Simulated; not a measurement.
**GaH3: a trial structure relaxed**

Aim: relax GaH3 from this start, Cu3Au (L1_2) type (Pm-3m, No. 221), and see where it ends.

Program: an electronic-structure code. Level of theory: DFT PBE, scalar-relativistic, plane waves, PAW. These are calculated values, not measurements.

## (1) Starting point

It takes space group Pm-3m (No. 221, cubic). The conventional cell has a = 3.270 Å, b = 3.270 Å, c = 3.270 Å, α = 90.00°, β = 90.00°, γ = 90.00°. Around Ga (site symmetry m-3m) lie 12 H at 2.31 Å. Around H (site symmetry 4/mmm) lie 4 Ga at 2.31 Å and 8 H at 2.31 Å.

Coordinates:

```cif
data_structure
_symmetry_space_group_name_H-M 'P 1'
_symmetry_Int_Tables_number 1
_cell_length_a 3.2702
_cell_length_b 3.2702
_cell_length_c 3.2702
_cell_angle_alpha 90.000
_cell_angle_beta 90.000
_cell_angle_gamma 90.000
_cell_volume 34.97
loop_
_atom_site_label
_atom_site_type_symbol
_atom_site_fract_x
_atom_site_fract_y
_atom_site_fract_z
_atom_site_occupancy
Ga1 Ga 0.00000 0.00000 0.00000 1
H1 H 0.00000 0.50000 0.50000 1
H2 H 0.50000 0.00000 0.50000 1
H3 H 0.50000 0.50000 0.00000 1
```

This is candidate A: Cu3Au (L1_2) type (Pm-3m, No. 221).

## (2) Probe: one point at the start (candidate A)

Contents of input.yaml:

```yaml
crystal:
  lattice:
    - [3.2702128868, 0.0, 0.0]
    - [0.0, 3.2702128868, 0.0]
    - [0.0, 0.0, 3.2702128868]
  atoms:
    - { symbol: Ga, position: [0.0, 0.0, 0.0] }
    - { symbol: H, position: [0.0, 0.5, 0.5] }
    - { symbol: H, position: [0.5, 0.0, 0.5] }
    - { symbol: H, position: [0.5, 0.5, 0.0] }
basis:
  ecutwfc: 420
kpoints:
  mp_grid: { grid: [6, 6, 6] }
hamiltonian:
  xc: pbe
scf:
  occupations: { method: gaussian, width: 0.1 }
  lower_state_search: "off"
output:
  forces: true
  stress: true
  eigenvalues: true
```

Started as:

```console
$ dft run input.yaml --threads 1 --pin off --max-ram 2560MiB --backend cpu --events-out ev --progress --plain --runs-dir out
```

What it wrote (excerpt; [...] marks lines left out):

```text
Warning: RAYON_NUM_THREADS=1 ignored (pool sized by the plan → 1); use --threads N
[...]
Pseudopotentials: kind: paw
Pseudopotential: Ga, paw, valence charge 13, recommended cutoff 420 eV (normal), Ga.paw
Pseudopotential: H, paw, valence charge 1, recommended cutoff 420 eV (normal), H.paw
Functional definition: PBE
[...]
Crystal: 4 atoms, lattice volume = 34.973 Å³
Basis set: ecut = 420 eV, 691 PW (Γ), exchange–correlation on 48×48×48 points (8 copies of the dense FFT grid, shifted against one another)
Bands: 12, of which v1, the nominal top of the filled ones, is band 8 counted from 1 (7 counted from 0)
Symmetry: 48 space group operations
Space group: Pm-3m (ITA 221), of the structure as read, at distance tolerance 3.3e-5 Å
[...]
Free energy (F): -3827.125354 eV
[...]
E sigma→0 (E₀):  -3827.122183 eV
Entropy (-TS):   -0.006342 eV (-1.585 meV/atom)
Fermi energy:    4.539181 eV
[...]
--- Forces (eV/Å), atoms counted from 1 ---
  atom   1  Ga    -0.00000000     0.00000000    -0.00000000
  atom   2  H      0.00000000     0.00000000     0.00000000
  atom   3  H      0.00000000    -0.00000000     0.00000000
  atom   4  H      0.00000000    -0.00000000    -0.00000000
[...]
--- Stress (GPa, compression-positive) ---
      -11.725031       0.000000       0.000000
        0.000000     -11.725031       0.000000
        0.000000       0.000000     -11.725031
  P = ⅓ Tr σ = -11.7250 GPa (-117.250 kbar)
--- Band table (eV; the first three rows and the last of 20) ---
  k-point 0: bands = ["-10.0089", "-10.0089", "-9.8680", "-9.8680", "-9.8680", "-5.8007", "5.4786", "5.4786", "8.4790", "9.2240", "9.2240", "9.2240"]
[...]
```

Wall time 0.73 s (1 thread of Intel Xeon Platinum 8488C (Sapphire Rapids), shared host); peak memory 0.31 GiB.

The probe gives pressure -11.7 GPa, largest force 0.00 eV/Å, gap on this mesh none (metal). Stress or forces are large, so a loose relaxation on a coarse mesh comes first.

## (3) Rough relaxation on the coarse mesh (candidate A)

input.yaml, as its differences from that of step 2:

```diff
@@ -23 +23,6 @@
   eigenvalues: true
+relax:
+  adjacent_minimum: "off"
+  f_tol: 0.04
+  max_steps: 70
+  cell: { stress_tol: 0.4 }
```

Started as:

```console
$ dft run input.yaml --threads 1 --pin off --max-ram 2560MiB --backend cpu --events-out ev --progress --plain --runs-dir out
```

What it wrote:

```text
Warning: RAYON_NUM_THREADS=1 ignored (pool sized by the plan → 1); use --threads N
Engine: dft, x86_64-unknown-linux-gnu
Pseudopotentials: kind: paw
Pseudopotential: Ga, paw, valence charge 13, recommended cutoff 420 eV (normal), Ga.paw
Pseudopotential: H, paw, valence charge 1, recommended cutoff 420 eV (normal), H.paw
Functional definition: PBE
  parameter kappa = 0.804
  parameter beta = 0.06672455060314922
  exchange = pbe_x(kappa = kappa, mu = beta*pi^2/3)
  correlation = pbe_c(beta = beta)
Crystal: 4 atoms, lattice volume = 34.973 Å³
Basis set: ecut = 420 eV, 691 PW (Γ), exchange–correlation on 48×48×48 points (8 copies of the dense FFT grid, shifted against one another)
Bands: 12, of which v1, the nominal top of the filled ones, is band 8 counted from 1 (7 counted from 0)
Symmetry: 48 space group operations
Space group: Pm-3m (ITA 221), of the structure as read, at distance tolerance 3.3e-5 Å
k-points: 20 of 216
Non-local potential: Ga, projectors of the file, l = 0: 2, l = 1: 2, l = 2: 3, l = 3: 1
Non-local potential: H, projectors of the file, l = 0: 2, l = 1: 1
PAW form: soft (Blöchl's): semilocal exchange-correlation on the pseudo side does not see the compensation charge
PAW one-centre angular grid: Ga, 590 points (default); XC on 64 Gauss nodes
PAW one-centre angular grid: H, 110 points (default); XC on 64 Gauss nodes
Initial density: superposition of atomic densities (neutral atoms: chi_scale 0, normalization atom), corrected by the library's trained network
Initial wavefunctions: pseudopotential atomic-orbital guess
Functional: x = pbe(κ = 0.804, μ = 0.2195149727645171), c = pbe(β = 0.06672455060314922)
SCF iter   1: F=—  HF=-3827.125321 eV  |F-HF|=—  |Δ(HF+E_count)|=         —  Δρ=1.83e-3  dr2=1.35e-3  ethr=1.77e-3  ⟨swp⟩=4.7  Hψ=1237  notcnv=0
preconditioner: auto → none  [insulator: Δε(μ)=0.175 eV  Ē_g=15.597 eV  σ=0.100 eV  W_gap=0.66  n_scr=6 (ndim 8)  ℏωp=25.1 eV  f_vac=0.000  D(μ)=1.29/eV (n_scr^D=6)  ε∞_Penn≈3.6]
SCF iter   2: F=—  HF=-3827.125196 eV  |F-HF|=—  |Δ(HF+E_count)|=   1.25e-4  Δρ=1.14e-3  dr2=2.19e-4  ethr=8.45e-6  ⟨swp⟩=2.1  Hψ=518  notcnv=0
SCF iter   3: F=—  HF=-3827.125332 eV  |F-HF|=—  |Δ(HF+E_count)|=   1.36e-4  Δρ=2.81e-4  dr2=2.51e-5  ethr=1.37e-6  ⟨swp⟩=2.0  Hψ=341  notcnv=0  defer=1
SCF iter   4: F=—  HF=-3827.125352 eV  |F-HF|=—  |Δ(HF+E_count)|=   1.98e-5  Δρ=4.88e-5  dr2=3.07e-7  ethr=1.57e-7  ⟨swp⟩=2.0  Hψ=392  notcnv=0  defer=1
iter 5 did not close the SCF: its close was put off for the readings that it lacked (scf_convergence_deferred on its scf_iter line)
SCF iter   5: F=-3827.125354 eV  HF=-3827.125354 eV  |F-HF|=2.61e-8  |Δ(HF+E_count)|=   1.83e-6  Δρ=7.19e-6  dr2=1.01e-8  ethr=1.92e-9  ⟨swp⟩=2.0  Hψ=394  notcnv=0  defer=1
SCF iter   6: F=-3827.125354 eV  HF=-3827.125354 eV  |F-HF|=1.96e-11  |Δ(HF+E_count)|=   5.68e-9  Δρ=5.55e-7  dr2=5.29e-11  ethr=6.32e-11  ⟨swp⟩=2.5  Hψ=858  notcnv=0
SCF 1 converged in 6 iterations: F = -3827.125354 eV  dr2 = 5.29e-11
relax step   1: F+E_penalty+E_count = -3827.12535354 eV  Δ(F+E_penalty+E_count) = +0.000e0 eV  max|allowed force component| = 5.213e-31 eV/Å  Δτ_max = 0.0000 Å  P = -11.725 GPa  Ω = 34.973 Å³  (6 SCF iters, dr2 threshold 1.00e-7 eV, accepted)
Crystal: 4 atoms, lattice volume = 30.103 Å³
Basis set: ecut = 420 eV, 619 PW (Γ), exchange–correlation on 48×48×48 points (8 copies of the dense FFT grid, shifted against one another)
Initial density: handed on by an earlier stage of this run
Initial wavefunctions: those handed on with the density
iter 1 solved again at ethr=1.01e-4 eV; its pass at ethr=3.10e-3 eV (dr2=1.62e-2 eV) is discarded
SCF iter   1: F=—  HF=-3827.405658 eV  |F-HF|=—  |Δ(HF+E_count)|=         —  Δρ=7.96e-3  dr2=1.62e-2  ethr=1.01e-4  ⟨swp⟩=1.0  Hψ=1574  notcnv=0
preconditioner: auto → none  [insulator: Δε(μ)=0.272 eV  Ē_g=16.267 eV  σ=0.100 eV  W_gap=0.76  n_scr=6 (ndim 8)  ℏωp=27.1 eV  f_vac=0.000  D(μ)=1.29/eV (n_scr^D=6)  ε∞_Penn≈3.8]
SCF iter   2: F=—  HF=-3827.401652 eV  |F-HF|=—  |Δ(HF+E_count)|=   4.01e-3  Δρ=2.30e-3  dr2=1.03e-3  ethr=1.01e-4  ⟨swp⟩=2.0  Hψ=310  notcnv=0
SCF iter   3: F=—  HF=-3827.401605 eV  |F-HF|=—  |Δ(HF+E_count)|=   4.78e-5  Δρ=8.51e-4  dr2=1.73e-4  ethr=6.42e-6  ⟨swp⟩=2.0  Hψ=372  notcnv=0
SCF iter   4: F=—  HF=-3827.401566 eV  |F-HF|=—  |Δ(HF+E_count)|=   3.88e-5  Δρ=2.48e-4  dr2=1.94e-5  ethr=1.08e-6  ⟨swp⟩=2.1  Hψ=374  notcnv=0
SCF iter   5: F=-3827.401572 eV  HF=-3827.401572 eV  |F-HF|=3.19e-8  |Δ(HF+E_count)|=   5.75e-6  Δρ=2.31e-5  dr2=8.45e-8  ethr=2.50e-9  ⟨swp⟩=3.8  Hψ=1043  notcnv=0
SCF 2 converged in 5 iterations: F = -3827.401572 eV  dr2 = 8.45e-8
relax step   2: F+E_penalty+E_count = -3827.40157158 eV  Δ(F+E_penalty+E_count) = -2.762e-1 eV  max|allowed force component| = 1.428e-31 eV/Å  Δτ_max = 0.0000 Å  P = -5.177 GPa  Ω = 30.103 Å³  energy of the carried Pulay correction = +4.960e-3 eV  (5 SCF iters, dr2 threshold 4.00e-7 eV, accepted)
Crystal: 4 atoms, lattice volume = 27.128 Å³
Basis set: ecut = 420 eV, 515 PW (Γ), exchange–correlation on 48×48×48 points (8 copies of the dense FFT grid, shifted against one another)
iter 1 solved again at ethr=1.51e-4 eV; its pass at ethr=3.10e-3 eV (dr2=2.41e-2 eV) is discarded
SCF iter   1: F=—  HF=-3827.455411 eV  |F-HF|=—  |Δ(HF+E_count)|=         —  Δρ=1.02e-2  dr2=2.41e-2  ethr=1.51e-4  ⟨swp⟩=1.0  Hψ=1597  notcnv=0
preconditioner: auto → none  [insulator: Δε(μ)=0.302 eV  Ē_g=16.875 eV  σ=0.100 eV  W_gap=0.77  n_scr=6 (ndim 8)  ℏωp=28.5 eV  f_vac=0.000  D(μ)=1.16/eV (n_scr^D=6)  ε∞_Penn≈3.9]
SCF iter   2: F=—  HF=-3827.448337 eV  |F-HF|=—  |Δ(HF+E_count)|=   7.07e-3  Δρ=3.05e-3  dr2=1.17e-3  ethr=1.51e-4  ⟨swp⟩=2.9  Hψ=418  notcnv=0
SCF iter   3: F=—  HF=-3827.448129 eV  |F-HF|=—  |Δ(HF+E_count)|=   2.08e-4  Δρ=8.47e-4  dr2=1.71e-4  ethr=7.34e-6  ⟨swp⟩=2.0  Hψ=372  notcnv=0
SCF iter   4: F=—  HF=-3827.448090 eV  |F-HF|=—  |Δ(HF+E_count)|=   3.92e-5  Δρ=3.34e-4  dr2=2.39e-5  ethr=1.07e-6  ⟨swp⟩=2.0  Hψ=386  notcnv=0
SCF iter   5: F=-3827.448096 eV  HF=-3827.448096 eV  |F-HF|=3.25e-8  |Δ(HF+E_count)|=   6.43e-6  Δρ=1.66e-5  dr2=2.57e-8  ethr=2.50e-9  ⟨swp⟩=3.8  Hψ=1031  notcnv=0
SCF 3 converged in 5 iterations: F = -3827.448096 eV  dr2 = 2.57e-8
relax step   3: F+E_penalty+E_count = -3827.44809624 eV  Δ(F+E_penalty+E_count) = -4.652e-2 eV  max|allowed force component| = 4.622e-31 eV/Å  Δτ_max = 0.0000 Å  P = +1.175 GPa  Ω = 27.128 Å³  energy of the carried Pulay correction = +8.376e-3 eV  (5 SCF iters, dr2 threshold 4.00e-7 eV, accepted)
Crystal: 4 atoms, lattice volume = 27.633 Å³
iter 1 solved again at ethr=4.15e-6 eV; its pass at ethr=3.10e-3 eV (dr2=6.64e-4 eV) is discarded
SCF iter   1: F=—  HF=-3827.449113 eV  |F-HF|=—  |Δ(HF+E_count)|=         —  Δρ=1.68e-3  dr2=6.72e-4  ethr=4.15e-6  ⟨swp⟩=1.1  Hψ=1508  notcnv=0
preconditioner: auto → none  [metal: Δε(μ)=0.153 eV  Ē_g=16.884 eV  σ=0.100 eV  W_gap=0.49  n_scr=6 (ndim 8)  ℏωp=28.3 eV  f_vac=0.000  D(μ)=0.88/eV (n_scr^D=6)]
SCF iter   2: F=—  HF=-3827.448917 eV  |F-HF|=—  |Δ(HF+E_count)|=   1.95e-4  Δρ=4.91e-4  dr2=3.52e-5  ethr=4.15e-6  ⟨swp⟩=2.1  Hψ=330  notcnv=0
SCF iter   3: F=—  HF=-3827.448913 eV  |F-HF|=—  |Δ(HF+E_count)|=   4.65e-6  Δρ=1.42e-4  dr2=4.86e-6  ethr=2.20e-7  ⟨swp⟩=2.0  Hψ=340  notcnv=0
SCF iter   4: F=—  HF=-3827.448912 eV  |F-HF|=—  |Δ(HF+E_count)|=   1.23e-6  Δρ=5.15e-5  dr2=6.86e-7  ethr=3.04e-8  ⟨swp⟩=2.0  Hψ=381  notcnv=0
SCF iter   5: F=-3827.448912 eV  HF=-3827.448912 eV  |F-HF|=1.83e-9  |Δ(HF+E_count)|=   1.60e-7  Δρ=3.06e-6  dr2=1.16e-9  ethr=2.50e-9  ⟨swp⟩=4.7  Hψ=970  notcnv=0
SCF 4 converged in 5 iterations: F = -3827.448912 eV  dr2 = 1.16e-9
relax step   4: F+E_penalty+E_count = -3827.44891168 eV  Δ(F+E_penalty+E_count) = -8.154e-4 eV  max|allowed force component| = 1.120e-31 eV/Å  Δτ_max = 0.0000 Å  P = -0.259 GPa  Ω = 27.633 Å³  energy of the carried Pulay correction = +7.773e-3 eV  (5 SCF iters, dr2 threshold 4.00e-7 eV, accepted)
Initial wavefunctions: pseudopotential atomic-orbital guess (no wavefunctions were taken with the density)
iter 1 solved again at ethr=4.27e-8 eV; its pass at ethr=3.10e-3 eV (dr2=6.83e-6 eV) is discarded
SCF iter   1: F=—  HF=-3827.443196 eV  |F-HF|=—  |Δ(HF+E_count)|=         —  Δρ=5.63e-4  dr2=1.55e-5  ethr=4.27e-8  ⟨swp⟩=3.0  Hψ=1885  notcnv=0
eigensolver tolerance schedule calibrated: the retry pair's looser diagonalisation under-reported the residual by θ = 0.56 (0.12/decade); ethr = c·dr2/N_el runs at the constant in force after the calibration composes with the one it found (an armed cap, an earlier calibration), c = 7.5e-2
preconditioner: auto → none  [insulator: Δε(μ)=0.165 eV  Ē_g=16.868 eV  σ=0.100 eV  W_gap=0.51  n_scr=6 (ndim 8)  ℏωp=28.3 eV  f_vac=0.000  D(μ)=0.87/eV (n_scr^D=6)  ε∞_Penn≈3.8]
SCF iter   2: F=—  HF=-3827.443229 eV  |F-HF|=—  |Δ(HF+E_count)|=   3.29e-5  Δρ=3.62e-4  dr2=1.05e-5  ethr=4.27e-8  ⟨swp⟩=2.0  Hψ=399  notcnv=0
SCF iter   3: F=—  HF=-3827.443239 eV  |F-HF|=—  |Δ(HF+E_count)|=   9.66e-6  Δρ=8.22e-5  dr2=9.68e-7  ethr=4.27e-8  ⟨swp⟩=2.0  Hψ=399  notcnv=0
SCF iter   4: F=—  HF=-3827.443242 eV  |F-HF|=—  |Δ(HF+E_count)|=   2.97e-6  Δρ=1.26e-5  dr2=1.07e-8  ethr=4.55e-9  ⟨swp⟩=2.0  Hψ=398  notcnv=0
SCF iter   5: F=-3827.443242 eV  HF=-3827.443242 eV  |F-HF|=2.14e-9  |Δ(HF+E_count)|=   2.89e-8  Δρ=3.43e-6  dr2=9.96e-10  ethr=1.20e-11  ⟨swp⟩=4.0  Hψ=751  notcnv=0
SCF 5 converged in 5 iterations: F = -3827.443242 eV  dr2 = 9.96e-10
relax step   5: F+E_penalty+E_count = -3827.44324167 eV  Δ(F+E_penalty+E_count) = +5.670e-3 eV  max|allowed force component| = 1.618e-31 eV/Å  Δτ_max = 0.0000 Å  P = -0.351 GPa  Ω = 27.633 Å³  stress off target by 3.51e-1 GPa  SCF on the basis re-selected at this cell (its energy is not comparable with the rows above)  (5 SCF iters)
basis re-selected at this cell: Δ(F+E_penalty+E_count) = +5.670e-3 eV, ΔP = -0.091 GPa vs the last step (what re-selecting the basis moved, of the pressure what is left beyond the Pulay correction that the steps carried, after the strain that the cell walked since its last selection, with what the two solves' SCF thresholds leave and, on support functions, any second-order correction that the steps lacked; it is no measure of the basis error at this ecutwfc). This SCF's stress stands 3.51e-1 GPa from its target on what of the cell is left free (relax.cell.stress_tol is 4.00e-1 GPa) and its largest allowed force component is 1.62e-31 eV/Å (relax.f_tol is 4.00e-2 eV/Å): within both
SCF converged after 5 iterations
Free energy (F): -3827.443242 eV
Harris-Foulkes:  -3827.443242 eV  (|F-HF|=2.14e-9)
Internal energy: -3827.438880 eV  (E = F + TS)
E sigma→0 (E₀):  -3827.441061 eV
Entropy (-TS):   -0.004362 eV (-1.090 meV/atom)
Fermi energy:    7.126965 eV
--- Per-component energies (eV) ---
  E_band       = -60.544831
  E_kinetic    = 152.974325
  E_local      = -1953.994118  (includes V_loc(G=0)·N_el)
  E_nonlocal   = 429.863996
  E_hartree    = 908.439373
  E_xc         = -94.494478
  E_vxc        = -90.988089  (∫ρ·V_xc dr)
  E_paw        = -1991.501931  (= ΣΔE_a)
  E_vpaw       = -415.276032  (= ΣTr[D̂ρ^β])
  E_aug_tail   = -0.003571  (compensation charges beyond the density's cutoff)
  E_ewald      = -1278.722477
  E_smearing   = -0.004362  (= −TS)
  E_closure    = -0.000000  (closes the sum)
  Σ components = -3827.443242   (vs F -3827.443242, Δ=0.00e0)
--- Forces (eV/Å), atoms counted from 1 ---
  atom   1  Ga    -0.00000000    -0.00000000     0.00000000
  atom   2  H      0.00000000     0.00000000    -0.00000000
  atom   3  H     -0.00000000    -0.00000000    -0.00000000
  atom   4  H      0.00000000    -0.00000000     0.00000000
  max |Σ_I F_I| component: 2.07e-31 eV/Å
--- Stress (GPa, compression-positive) ---
       -0.350581       0.000000      -0.000000
        0.000000      -0.350581       0.000000
       -0.000000       0.000000      -0.350581
  P = ⅓ Tr σ = -0.3506 GPa (-3.506 kbar)
--- Band table (eV; the first three rows and the last of 20) ---
  k-point 0: bands = ["-7.6708", "-7.6708", "-7.3936", "-7.3936", "-7.3936", "-5.2752", "8.2702", "8.2702", "12.2439", "12.2439", "12.2439", "12.8181"]
  k-point 1: bands = ["-7.6598", "-7.6267", "-7.4130", "-7.4130", "-7.3920", "-4.8228", "5.6854", "8.4583", "11.5413", "12.7032", "12.7032", "16.6091"]
  k-point 2: bands = ["-7.6379", "-7.5459", "-7.4513", "-7.4513", "-7.3890", "-3.4514", "1.9565", "8.8941", "12.1145", "13.9612", "13.9612", "18.6367"]
  k-point 19: bands = ["-7.6279", "-7.6279", "-7.6279", "-7.3134", "-7.3134", "5.3395", "5.3395", "5.3395", "7.2872", "7.6590", "7.6590", "7.6590"]
--- Relaxed structure (4 steps of the walk, 4 accepted, 1 SCFs on fresh bases) ---
  F+E_penalty+E_count = -3827.44324167 eV   max|allowed force component| = 1.618e-31 eV/Å   (the final SCF, on the basis selected at the relaxed cell)
  cell:  # Å, volume = 27.6332 Å³
    - [3.0232697940905147, -2.776549003158265e-33, 1.0271626370065257e-33]
    - [-4.060502299416422e-33, 3.0232697940905147, 0.0]
    - [2.5679065925163142e-33, 0.0, 3.0232697940905147]
  atoms:
    - { symbol: Ga, position: [-5.64392266577058e-35, 2.124139372852212e-35, 3.757502861723231e-36] }
    - { symbol: H, position: [9.815517679592679e-36, 0.5, 0.5] }
    - { symbol: H, position: [0.5, -4.52434018044176e-36, 0.5] }
    - { symbol: H, position: [0.5, 0.5, -1.1502559780776366e-36] }
```

Wall time 4.1 s (1 thread of Intel Xeon Platinum 8488C (Sapphire Rapids), shared host); peak memory 0.33 GiB.

The steps of the relaxation:

```csv
step,energy from step 1 (eV/cell),largest force component (eV/Å),pressure (GPa),volume (Å³)
1,0.0000,0.0000,-11.73,34.97
2,-0.2762,0.0000,-5.18,30.10
3,-0.3227,0.0000,1.18,27.13
4,-0.3236,0.0000,-0.26,27.63
5,-0.3179,0.0000,-0.35,27.63
```

Step 1 is the start. Step 5 repeats the geometry before it on a plane-wave basis chosen anew for that cell, so its energy need not be comparable with the rows above.

|  | before | after | change |
| --- | --- | --- | --- |
| a (Å) | 3.270 | 3.023 | -7.6 % |
| b (Å) | 3.270 | 3.023 | -7.6 % |
| c (Å) | 3.270 | 3.023 | -7.6 % |
| volume (Å³/atom) | 8.74 | 6.91 | -21.0 % |
| shortest distance (Å) | 2.312 | 2.138 | -7.6 % |
| space group (0.01 Å) | Pm-3m | Pm-3m | same |

The run keeps the 48 symmetry operations of the start, so it could not have lowered the symmetry.

(Continued in part 2 of 3.)
